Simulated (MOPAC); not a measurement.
**SiCl2OF (SMILES [O][Si](F)(Cl)Cl): MNDO**

Aim: the vertical ionisation energy of SiCl2OF at MNDO, from 2 runs. 

The calculation is run with MOPAC 23.2.5.

10 further runs of the same task are left out: 10 set aside as unsound or not needed.

## Step 1: The molecule

SiCl2OF: 5 atoms, total charge 0, spin state doublet. As SMILES, `[O][Si](F)(Cl)Cl`. The shape was relaxed beforehand at MNDO.

Bond lengths: O1–Si2 1.668 Å, Si2–F3 1.577 Å, Si2–Cl4 2.096 Å, Si2–Cl5 2.096 Å. Angles: O1–Si2–F3 105.1°, O1–Si2–Cl4 110.1°, O1–Si2–Cl5 110.3°, F3–Si2–Cl4 111.7°, F3–Si2–Cl5 111.5°, Cl4–Si2–Cl5 108.1°.

## Step 2: The harmonic vibrations at MNDO

input.mop reads:

```
UHF FORCE CHARGE=0 THERMO DOUBLET MNDO THREADS=1 AUX(PRECISION=6)
Cl2FOSi, MNDO
[O][Si](F)(Cl)Cl
O 1.174068 1 -1.160083 1 0.512723 1
Si -0.006758 1 -0.055269 1 0.103904 1
F -0.898619 1 0.091218 1 1.396290 1
Cl -1.117523 1 -0.759902 1 -1.528039 1
Cl 0.864295 1 1.772557 1 -0.439449 1
```

The run is started by

```bash
$ mopac input.mop
```

input.out:

```text
MOPAC v23.2.5
MNDO CALCULATION RESULTS
[...]
           Empirical Formula: O Si F Cl2  =     5 atoms
      MOLECULAR POINT GROUP   :   Cs
[...]
 DIPOLE           X         Y         Z       TOTAL
 POINT-CHG.    -0.770     0.364    -0.004     0.852
 HYBRID         0.253     0.336     0.000     0.420
 SUM           -0.518     0.699    -0.004     0.870
          GRADIENT NORM =   0.19363
[...]
          ZERO POINT ENERGY       6.102 KCAL/MOL
[...]
 FREQUENCY           148.12         Si2 -- Cl4         +31.0% (132.0%)      0.2%
[...]
 FREQUENCY           175.54         O 1 -- Si2         +52.5% ( 68.9%)      0.0%
[...]
 FREQUENCY           502.67         Si2 -- Cl4         +34.5% ( 87.5%)     77.9%
[...]
 FREQUENCY           615.29         Si2 -- Cl4         +30.2% ( 85.7%)     81.9%
[...]
 FREQUENCY           958.12         O 1 -- Si2         +61.5% ( 96.3%)     96.8%
[...]
 FREQUENCY          1053.13         Si2 -- F 3         +57.8% ( 97.4%)     99.2%
[...]
   TEMP. (K)   PARTITION FUNCTION   H.O.F.    ENTHALPY  HEAT CAPACITY ENTROPY
                                   KCAL/MOL   CAL/MOLE    CAL/K/MOL  CAL/K/MOL
 298.00  VIB.     0.1041D+02                  1922.0931    11.9372    11.1055
         ROT.     0.2973D+06                   888.2803     2.9808    28.0248
         INT.     0.3095D+07                  2810.3734    14.9180    39.1303
         TRA.     0.1499D+28                  1480.4672     4.9680    40.5879
         TOT.                     -174.265    4290.8406    19.8860    79.7182
 200.00  VIB.     0.3532D+01                   872.0723     9.2946     6.8678
         ROT.     0.1635D+06                   596.1613     2.9808    26.8361
[...]
           FORCE CONSTANT IN CARTESIAN COORDINATES (Millidynes/A)
    ATOM   CHEMICAL       X               Y               Z
   NUMBER   SYMBOL  FORCE CONSTANT  FORCE CONSTANT  FORCE CONSTANT
      1       O        5.577890        0.378517        0.299283
      2      Si        7.172945        8.329216        4.375593
      3       F        0.929953        6.878865        0.390215
      4      Cl        0.533682        0.888980        2.100858
      5      Cl        0.544064        0.880466        2.098989
[...]
 * JOB ENDED NORMALLY *
[...]
```

Wall time 0.26 s (1 thread of Arm Neoverse V2, shared host).

## Step 3: The singlet cation: the energy at MNDO

job.mop reads:

```
CHARGE=1 1SCF DISP MNDO AUX(PRECISION=6) THREADS=1
Cl2FOSi, MNDO

O 1.174068 1 -1.160083 1 0.512723 1
Si -0.006758 1 -0.055269 1 0.103904 1
F -0.898619 1 0.091218 1 1.396290 1
Cl -1.117523 1 -0.759902 1 -1.528039 1
Cl 0.864295 1 1.772557 1 -0.439449 1
```

The run is started by

```bash
$ mopac job.mop
```

job.out:

```text
MOPAC v23.2.5
MNDO CALCULATION RESULTS

 *  MNDO       - The MNDO Hamiltonian to be used
 *
 *
 *
 *                 CHARGE ON SYSTEM = +1
 *
 *
 *
 *  1SCF       - DO 1 SCF AND THEN STOP
 *  THREADS=1  - MULTI-THREADING NOT USED
 *  AUX        - OUTPUT AUXILIARY INFORMATION
 *  DISP       - PRINT DISPERSION AND HYDROGEN BOND ENERGIES
CHARGE=1 1SCF DISP MNDO AUX(PRECISION=6) THREADS=1
 Cl2FOSi, MNDO

   ATOM   CHEMICAL          X               Y               Z
  NUMBER   SYMBOL      (ANGSTROMS)     (ANGSTROMS)     (ANGSTROMS)

     1       O          1.17406800  *  -1.16008300  *   0.51272300  *
     2      Si         -0.00675800  *  -0.05526900  *   0.10390400  *
     3       F         -0.89861900  *   0.09121800  *   1.39629000  *
     4      Cl         -1.11752300  *  -0.75990200  *  -1.52803900  *
     5      Cl          0.86429500  *   1.77255700  *  -0.43944900  *

          CARTESIAN COORDINATES

    NO.       ATOM           X           Y           Z

     1         O          1.1741     -1.1601      0.5127
     2        Si         -0.0068     -0.0553      0.1039
     3         F         -0.8986      0.0912      1.3963
     4        Cl         -1.1175     -0.7599     -1.5280
     5        Cl          0.8643      1.7726     -0.4394

           Empirical Formula: O Si F Cl2  =     5 atoms

      MOLECULAR POINT GROUP   :   Cs

      RHF CALCULATION, NO. OF DOUBLY OCCUPIED LEVELS = 15

 -------------------------------------------------------------------------------
 CHARGE=1 1SCF DISP MNDO AUX(PRECISION=6) THREADS=1
 Cl2FOSi, MNDO

     1SCF WAS SPECIFIED, SO BFGS WAS NOT USED
     SCF FIELD WAS ACHIEVED

                              MNDO CALCULATION

          FINAL HEAT OF FORMATION =        162.07554 KCAL/MOL =     678.12404 KJ/MOL

          TOTAL ENERGY            =     -36602.05064 KCAL/MOL = ELECTRONIC ENERGY + CORE-CORE REPULSION
          ENERGY OF ATOMS         =      36764.12617 KCAL/MOL
                              SUM =        162.07554 KCAL/MOL
          DISPERSION ENERGY       =          0.00000 KCAL/MOL
                              SUM =        162.07554 KCAL/MOL = FINAL HEAT OF FORMATION

          TOTAL ENERGY            =      -1587.21514 EV
          ELECTRONIC ENERGY       =      -3550.90605 EV
          CORE-CORE REPULSION     =       1963.69091 EV
          COSMO AREA              =        123.65 SQUARE ANGSTROMS
          COSMO VOLUME            =        113.59 CUBIC ANGSTROMS

          IONIZATION POTENTIAL    =         18.864272 EV
          HOMO LUMO ENERGIES (EV) =        -18.864-13.262
          NO. OF FILLED LEVELS    =         15
          MOLECULAR WEIGHT        =        133.9893         POINT GROUP:  Cs

          MOLECULAR DIMENSIONS (Angstroms)

            Atom       Atom       Distance
           Cl     5   Cl     4     3.39499
            O     1   Cl     4     2.59000
            F     3   Cl     4     2.20431

          SCF CALCULATIONS        =          1

          WALL-CLOCK TIME         =      0.008 SECONDS
          COMPUTATION TIME        =      0.006 SECONDS

   ATOM   CHEMICAL          X               Y               Z
  NUMBER   SYMBOL      (ANGSTROMS)     (ANGSTROMS)     (ANGSTROMS)

     1       O          1.17406800  *  -1.16008300  *   0.51272300  *
     2      Si         -0.00675800  *  -0.05526900  *   0.10390400  *
     3       F         -0.89861900  *   0.09121800  *   1.39629000  *
     4      Cl         -1.11752300  *  -0.75990200  *  -1.52803900  *
     5      Cl          0.86429500  *   1.77255700  *  -0.43944900  *

                             CARTESIAN COORDINATES

   1    O        1.174068000    -1.160083000     0.512723000
   2   Si       -0.006758000    -0.055269000     0.103904000
   3    F       -0.898619000     0.091218000     1.396290000
   4   Cl       -1.117523000    -0.759902000    -1.528039000
   5   Cl        0.864295000     1.772557000    -0.439449000

           Empirical Formula: O Si F Cl2  =     5 atoms

      MOLECULAR POINT GROUP   :   Cs

                  EIGENVALUES
 -50.93202 -46.73854 -32.28675 -31.57829 -25.60659 -23.92742 -23.53324 -22.66107
 -22.23198 -21.30854 -20.20559 -19.31567 -19.24359 -19.11244 -18.86427 -13.26250
  -7.80374  -6.54719  -5.97259  -3.56134

              NET ATOMIC CHARGES AND DIPOLE CONTRIBUTIONS

  ATOM NO.   TYPE          CHARGE      No. of ELECS.   s-Pop       p-Pop
    1          O           0.186869        5.8131     1.92824     3.88489
    2         Si           1.485384        2.5146     0.95011     1.56451
    3          F          -0.422590        7.4226     1.86119     5.56140
    4         Cl          -0.124077        7.1241     1.98996     5.13412
    5         Cl          -0.125586        7.1256     1.98996     5.13563
 DIPOLE           X         Y         Z       TOTAL
 POINT-CHG.     3.242    -2.865     0.694     4.382
 HYBRID        -0.109    -0.150     0.546     0.577
 SUM            3.132    -3.015     1.240     4.521

          ATOMIC ORBITAL ELECTRON POPULATIONS

     Atom    s        px        py        pz
    1  O   1.92824   1.22771   0.88251   1.77468
    2 Si   0.95011   0.49259   0.53588   0.53604
    3  F   1.86119   1.85683   1.94065   1.76393
    4 Cl   1.98996   1.72021   1.90743   1.50649
    5 Cl   1.98996   1.86913   1.33129   1.93522

 *                    *
 * JOB ENDED NORMALLY *
 *                    *

 TOTAL JOB TIME:             0.02 SECONDS

 == MOPAC DONE ==
```

Run time: 0.02 s. Hardware: 1 thread of Arm Neoverse V2, shared host.

## Step 4: Results

Level: MNDO.

| quantity | value |
| --- | --- |
| run 2, MNDO: heat of formation | -174.3 kcal/mol |
| run 2, MNDO: lowest harmonic wavenumber | 148 cm⁻¹ |
| run 2, MNDO: highest harmonic wavenumber | 1053 cm⁻¹ |
| run 2, MNDO: zero-point energy | 25.5 kJ/mol |
| singlet cation: total energy | -58.32908 Eh |
| singlet cation: HOMO energy | -18.86 eV |
| singlet cation: LUMO energy | -13.26 eV |
| singlet cation: HOMO–LUMO gap | 5.60 eV |
| singlet cation: heat of formation | 162.1 kcal/mol |
| vertical ionisation energy (to the singlet cation) | 14.585 eV |

What this shows: The vertical ionisation energy comes to 14.59 eV (1407 kJ/mol). Only the singlet of the ionised species was computed; a triplet could lie lower. All 9 modes (run 2, MNDO) are real, so the shape is a minimum at this level.
